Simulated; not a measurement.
# Mo2W3: from a guess to a relaxed structure, part 4 of 4

The task: take a trial cell of Mo2W3 to zero force and stress.

DFT PBE, scalar-relativistic, plane waves, PAW. Earlier steps stand in the parts before.

## (6) Variant: basis.precision f64, xc_grid 3, dispersion d3bj, eigensolver.kind davidson

The input, input.yaml:

```yaml
crystal:
  lattice:
    - [-1.3341571852, 1.3341571852, 11.4911915792]
    - [1.3341571852, -1.3341571852, 11.4911915792]
    - [1.3341571852, 1.3341571852, -11.4911915792]
  atoms:
    - { symbol: Mo, position: [0.800115829, 0.800115829, 0.0] }
    - { symbol: Mo, position: [0.199884171, 0.199884171, 0.0] }
    - { symbol: W, position: [0.4000301573, 0.4000301573, 0.0] }
    - { symbol: W, position: [0.0, 0.0, 0.0] }
    - { symbol: W, position: [0.5999698427, 0.5999698427, 0.0] }
basis:
  ecutwfc: 420
  precision: f64
  xc_grid: 3
kpoints:
  mp_grid: { grid: [20, 20, 20] }
hamiltonian:
  xc: pbe
  dispersion: d3bj
scf:
  occupations: { method: gaussian, width: 0.1 }
  eigensolver: { kind: davidson }
output:
  forces: true
  eigenvalues: true
  stress: true
```

Run with:

```console
$ dft run input.yaml --threads 4 --pin off --max-ram 8192MiB --backend cpu --events-out ev --progress --plain --runs-dir out
```

What it wrote, cut to the lines that bear on the results:

```text
Warning: RAYON_NUM_THREADS=4 ignored (pool sized by the plan → 4); use --threads N
[...]
Pseudopotentials: kind: paw
Pseudopotential: Mo, paw, valence charge 14, recommended cutoff 420 eV (normal), Mo.paw
Pseudopotential: W, paw, valence charge 14, recommended cutoff 420 eV (normal), W.paw
Functional definition: PBE
[...]
Crystal: 5 atoms, lattice volume = 81.816 Å³
[...]
  atom   2  Mo    -0.00000000     0.00000000     0.00821842
  atom   3  W      0.00000000     0.00000000    -0.01528763
  atom   4  W      0.00000000     0.00000000     0.00000000
  atom   5  W      0.00000000     0.00000000     0.01528763
[...]
--- Stress (GPa, compression-positive) ---
       -6.860646      -0.000000      -0.000000
       -0.000000      -6.860646       0.000000
       -0.000000       0.000000      -6.937659
  P = ⅓ Tr σ = -6.8863 GPa (-68.863 kbar)
--- Band table (eV; the first three rows and the last of 641) ---
[...]
```

It took 33 s on 4 threads of Arm Neoverse V2, shared host; peak memory 1.3 GiB.

| run | ending | energy change | pressure (GPa) | gap (eV) | force (eV/Å) | cycles | time |
| --- | --- | --- | --- | --- | --- | --- | --- |
| step 5 | converged | 0 | 0.0 | 0.00 | 0.00 | - | 2.9 min |
| variant | converged | -676.8 meV/atom (offset of the dispersion model) | -6.9 | 0.00 | 0.02 | 7 | 33 s |

Changing the arithmetic precision, numerical grids, dispersion term and solver moves the energy by -676.8 meV/atom, and the pressure goes from 0.0 to -6.9 GPa.

## (7) Outcome

The summary covers parts 1 to 4. Changes of volume or cell count from the first structure of part 1.

| quantity | value |
| --- | --- |
| symmetry at the end (tolerance 0.05 Å) | space group I4/mmm (No. 139) |
| conventional cell | a = 2.668 Å, b = 2.668 Å, c = 22.982 Å, α = 90.00°, β = 90.00°, γ = 90.00° |
| volume | 16.36 Å³/atom |
| energy over the elements | +0.37 eV/atom |
| gap on the mesh | none (metal) |

**Reading.** The space group I4/mmm (No. 139) is kept, and the volume per atom shrinks by 7.0 % from the first guess. With a positive formation energy it can't be a ground state. No finished test with a distortion of lower symmetry is shown, so the end may be a saddle point. The runs treat W without spin-orbit coupling. Other magnetic orders were not searched.
